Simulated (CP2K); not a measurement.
**CH4ClFOSi (SMILES C[Si](O)(F)Cl) at GFN1-xTB**

Aim: the vertical ionisation energy of CH4ClFOSi at GFN1-xTB, from 2 runs. 

Program for the calculation: CP2K 2026.2.

7 further runs of the same task are left out: 2 that didn't finish, 5 set aside as unsound or not needed. Runs told in other sessions of the task aren't counted.

## (1) Starting point

The species is CH4ClFOSi (9 atoms), meant as a singlet with charge 0. SMILES: `C[Si](O)(F)Cl`. The shape is that of a PBE0-D4/def2-TZVP optimisation. This is one conformer, not always the lowest.

Bond lengths: C1–Si2 1.834 Å, Si2–O3 1.623 Å, Si2–F4 1.591 Å, Si2–Cl5 2.049 Å, C1–H6 1.091 Å, C1–H7 1.091 Å, C1–H8 1.092 Å, O3–H9 0.958 Å. Some angles: C1–Si2–O3 109.4°, C1–Si2–F4 110.3°, C1–Si2–Cl5 112.0°, O3–Si2–F4 109.9°, O3–Si2–Cl5 110.0°, F4–Si2–Cl5 105.2°, Si2–C1–H6 110.4°, Si2–C1–H7 110.5°, Si2–C1–H8 110.0°, Si2–O3–H9 119.2°.

## (2) A single-point energy at GFN1-xTB

The input, qs.inp:

```
&GLOBAL
   PROJECT qs
   RUN_TYPE ENERGY
   PRINT_LEVEL MEDIUM
&END GLOBAL
&FORCE_EVAL
   METHOD QS
   &DFT
      &QS
         METHOD XTB
         EPS_DEFAULT 1.0E-10
         &XTB
            GFN_TYPE TBLITE
            &TBLITE
               METHOD GFN1
            &END TBLITE
            CHECK_ATOMIC_CHARGES F
         &END XTB
      &END QS
      ! cluster boundary conditions
      &POISSON
         PERIODIC NONE
         POISSON_SOLVER ANALYTIC
      &END POISSON
      &SCF
         SCF_GUESS ATOMIC
         EPS_SCF 1.0E-06
         MAX_SCF 150
         ADDED_MOS 8
         &DIAGONALIZATION
            ALGORITHM STANDARD
         &END DIAGONALIZATION
         &MIXING
            METHOD DIRECT_P_MIXING
            ALPHA 0.4
         &END MIXING
         &SMEAR ON
            METHOD FERMI_DIRAC
            ELECTRONIC_TEMPERATURE [K] 300
         &END SMEAR
      &END SCF
      ! extra output
      &PRINT
         &MOMENTS
            PERIODIC F
            REFERENCE COM
            MAX_MOMENT 1
         &END MOMENTS
         &MO ON
            ENERGIES T
            OCCUPATION_NUMBERS T
            NDIGITS 6
            &EACH
               QS_SCF 0
            &END EACH
            ADD_LAST NUMERIC
         &END MO
         &HIRSHFELD OFF
         &END HIRSHFELD
      &END PRINT
   &END DFT
   ! structure
   &SUBSYS
      ! box in angstrom
      &CELL
         ABC 15.7 15.3 14.9
         PERIODIC NONE
      &END CELL
      &COORD
         UNIT bohr
         C     -2.1588231    -0.3375051     0.9679177
         Si     1.0607033     0.4127162    -0.0718096
         O      1.9806220    -1.6754312    -2.1212176
         F      2.9353116     0.4352039     2.2793877
         Cl     1.3027772     3.9637005    -1.5970075
         H     -3.4650018    -0.2681521    -0.6264442
         H     -2.7898027     1.0104366     2.3956058
         H     -2.2143811    -2.2342232     1.7808779
         H      3.5162134    -1.3946179    -3.0398134
      &END COORD
      &TOPOLOGY
         &CENTER_COORDINATES
         &END CENTER_COORDINATES
      &END TOPOLOGY
   &END SUBSYS
&END FORCE_EVAL
```

Launch:

```console
$ OMP_NUM_THREADS=1 cp2k.psmp -i qs.inp -o qs.out
```

The log of the run (excerpt; [...] marks lines left out):

```text
CP2K| version string:                                       CP2K version 2026.2
[...]
 GLOBAL| Method name                                                        CP2K
[...]
 GLOBAL| Run type                                                         ENERGY
[...]
                             - Atoms:                                          9
[...]
                             - Spherical basis functions:                     38
[...]
 Number of electrons:                                                         32
[...]
  *** SCF run converged in    14 steps ***
[...]
  Fermi energy:                                                -0.17761713553329
[...]
 TB_DIPOLE| Moment [Debye]         -0.39508588      -0.40039357      -0.98660783
 TB_DIPOLE| Derivative [a.u.]       0.00000000       0.00000000       0.00000000
[...]
 ENERGY| Total FORCE_EVAL ( QS ) energy [hartree]            -20.434391397916091
[...]
```

It took 0.93 s on 1 thread of Intel Xeon Platinum 8488C (Sapphire Rapids), shared host; peak memory 0.19 GiB.

## (3) The doublet cation

The input, job.inp:

```
&GLOBAL
    PROJECT_NAME job
    RUN_TYPE ENERGY
    PRINT_LEVEL MEDIUM
&END GLOBAL
&FORCE_EVAL
    METHOD QUICKSTEP
    &DFT
        CHARGE 1
        MULTIPLICITY 2
        LSD T
        &QS
            METHOD XTB
            EPS_DEFAULT 1.0E-10
            &XTB
                GFN_TYPE TBLITE
                &TBLITE
                    METHOD GFN1
                &END TBLITE
                CHECK_ATOMIC_CHARGES F
            &END XTB
        &END QS
        &POISSON
            PERIODIC NONE
            POISSON_SOLVER ANALYTIC
        &END POISSON
        &SCF
            SCF_GUESS ATOMIC
            EPS_SCF 1.0E-06
            MAX_SCF 150
            ADDED_MOS 8
            &DIAGONALIZATION
                ALGORITHM STANDARD
            &END DIAGONALIZATION
            &MIXING
                METHOD DIRECT_P_MIXING
                ALPHA 0.4
            &END MIXING
            &SMEAR ON
                METHOD FERMI_DIRAC
                ELECTRONIC_TEMPERATURE [K] 300
                FIXED_MAGNETIC_MOMENT 1.0
            &END SMEAR
        &END SCF
        &PRINT
            &MOMENTS
                PERIODIC F
                REFERENCE COM
                MAX_MOMENT 1
            &END MOMENTS
            &MO ON
                ENERGIES T
                OCCUPATION_NUMBERS T
                NDIGITS 6
                &EACH
                    QS_SCF 0
                &END EACH
                ADD_LAST NUMERIC
            &END MO
            &HIRSHFELD OFF
            &END HIRSHFELD
        &END PRINT
    &END DFT
    &SUBSYS
        &CELL
            ABC [angstrom] 15.7 15.3 14.9
            PERIODIC NONE
        &END CELL
        &COORD
            UNIT bohr
            C     -2.1588231    -0.3375051     0.9679177
            Si     1.0607033     0.4127162    -0.0718096
            O      1.9806220    -1.6754312    -2.1212176
            F      2.9353116     0.4352039     2.2793877
            Cl     1.3027772     3.9637005    -1.5970075
            H     -3.4650018    -0.2681521    -0.6264442
            H     -2.7898027     1.0104366     2.3956058
            H     -2.2143811    -2.2342232     1.7808779
            H      3.5162134    -1.3946179    -3.0398134
        &END COORD
        &TOPOLOGY
            &CENTER_COORDINATES
            &END CENTER_COORDINATES
        &END TOPOLOGY
    &END SUBSYS
&END FORCE_EVAL
```

Launch:

```console
$ OMP_NUM_THREADS=1 cp2k.psmp -i job.inp > job.out 2>&1
```

The log of the run (excerpt; [...] marks lines left out):

```text
CP2K| version string:                                       CP2K version 2026.2
[...]
 GLOBAL| Method name                                                        CP2K
[...]
 GLOBAL| Run type                                                         ENERGY
[...]
                             - Atoms:                                          9
[...]
                             - Spherical basis functions:                     38
[...]
 Number of electrons:                                                         16
[...]
  *** SCF run converged in    27 steps ***
[...]
  Fermi energy:                                                -0.52411147597395
[...]
 TB_DIPOLE| Moment [Debye]         -2.92782702       0.09860229      -0.98135974
 TB_DIPOLE| Derivative [a.u.]       0.00000000       0.00000000       0.00000000
[...]
 ENERGY| Total FORCE_EVAL ( QS ) energy [hartree]            -19.883466179309853
[...]
```

Run time: 1 s. Hardware: 1 thread of Intel Xeon Platinum 8488C (Sapphire Rapids), shared host; peak memory 0.19 GiB.

## (4) Outcome

Level: GFN1-xTB.

| quantity | value |
| --- | --- |
| singlet CH4ClFOSi: total energy | -20.43439 Eh |
| singlet CH4ClFOSi: dipole moment (from atomic charges alone) | 1.14 D |
| singlet CH4ClFOSi: HOMO energy | -12.17 eV |
| singlet CH4ClFOSi: LUMO energy | -3.96 eV |
| singlet CH4ClFOSi: HOMO–LUMO gap | 8.22 eV |
| singlet CH4ClFOSi: dispersion energy | -7.91 kJ/mol |
| doublet cation: total energy | -19.88347 Eh |
| doublet cation: HOMO energy (highest over α and β) | -18.02 eV |
| doublet cation: LUMO energy (lowest over α and β) | -17.84 eV |
| doublet cation: dispersion energy | -7.91 kJ/mol |
| vertical ionisation energy (to the doublet cation) | 14.991 eV |

In words: The vertical ionisation energy comes to 14.99 eV (346 kcal/mol). xTB total energies overstate such differences by several eV unless an empirical shift is taken off; none is applied here. The dipole (singlet CH4ClFOSi) comes from point charges on the atoms alone, without atomic dipoles, so it is partial.
